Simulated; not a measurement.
# OH (SMILES [OH]) at UBHLYP/3-21G

What is the electronic atomisation energy of OH at UBHLYP/3-21G? 

The calculation is run with an electronic-structure code.

60 further runs of the same task are left out: 60 set aside as unsound or not needed.

## (1) The structure to begin with

OH: 2 atoms, total charge 0, spin state doublet. As SMILES, `[OH]`. Geometry: relaxed at PBE0-D4/def2-TZVP.

Bond lengths: O1–H2 0.973 Å.

## (2) The energy at UBHLYP/3-21G

run.yaml reads:

```yaml
crystal:
  periodic: [false, false, false]
  atoms:
    - symbol: O
      position_ang: [0.415880, -0.133150, 0.214550]
    - symbol: H
      position_ang: [-0.415880, 0.133150, -0.214550]
basis:
  gaussian: {orbitals: 3-21G.json}
accuracy: high
magnetization: {spin_polarized: true, initial_magnetization: 1}
hamiltonian: {xc: {name: BHLYP}}
```

The basis set 3-21G is read from a file made from the Basis Set Exchange's data (not shown).

The run is started by

```sh
$ dft run run.yaml --threads 1 --pin off --max-ram 3480MiB --events-out events.jsonl --progress --plain --runs-dir runs
```

The program printed:

```text
Warning: RAYON_NUM_THREADS=1 ignored (pool sized by the plan → 1); use --threads N
Functional definition: BHLYP
  name "BHLYP"
  parameter a = 0.5
  exchange = (1 - a)*b88_x + a*exact_x
  correlation = lyp_c
150 factors; integrals over basis functions are off by at most 5.3e-9 eV
mean field evaluation 1: about -2047.7814 eV, gradient 1.2e1 eV
mean field evaluation 2: about -2048.1478 eV, gradient 8.1e0 eV
mean field evaluation 4: about -2048.3367 eV, gradient 2.7e-1 eV
mean field evaluation 8: about -2048.3367 eV, gradient 5.3e-3 eV
mean field evaluation 16: about -2048.3367 eV, gradient 4.0e-8 eV
mean field -2048.33673697 eV, -75.2749866710 hartree, gradient 4.0e-8 eV, S^2 0.751377; 0 other end points of the search recorded, 0 dependent functions left out
reference -2048.33674550 eV, -75.2749869846 hartree; 5, 4 occupied and 6, 7 virtual orbitals, 150 factors
Total energy: -2048.33674550 eV, -75.2749869846 hartree
```

Wall time 0.4 s (1 thread of Arm Neoverse V1, shared host).

## (3) The H atom, same level

molecule.yaml reads:

```yaml
crystal:
  periodic: [false, false, false]
  atoms:
    - {symbol: H, position_ang: [0.000000, 0.000000, 0.000000]}
basis:
  gaussian:
    orbitals: 3-21G.json
magnetization:
  spin_polarized: true
  initial_magnetization: 1
hamiltonian:
  xc: {name: BHLYP}
accuracy: high
```

The basis set 3-21G is read from a file made from the Basis Set Exchange's data (not shown).

Run the same way, it converges to -0.49419 Eh (log not shown).

## (4) The O atom, same level

in.yaml reads:

```yaml
crystal:
  periodic: [false, false, false]
  atoms:
    - {symbol: O, position_ang: [0.000000, 0.000000, 0.000000]}
basis:
  gaussian:
    orbitals: 3-21G.json
hamiltonian:
  xc: {name: BHLYP}
magnetization:
  spin_polarized: true
  initial_magnetization: 2
accuracy: high
```

The basis set 3-21G is read from a file made from the Basis Set Exchange's data (not shown).

Run the same way, it converges to -74.64692 Eh (log not shown).

## (5) What came out

At UBHLYP/3-21G:

```
                     quantity         value
       molecule: total energy  -75.27499 Eh
               molecule: ⟨S²⟩         0.751
         H atom: total energy   -0.49419 Eh
                 H atom: ⟨S²⟩         0.750
         O atom: total energy  -74.64692 Eh
                 O atom: ⟨S²⟩         2.001
electronic atomisation energy      3.643 eV
```

**Reading.** Taking the molecule apart into free atoms costs 3.64 eV (84 kcal/mol), before zero-point energy and without spin-orbit coupling. The basis has no polarisation functions, which makes bonds too weak.
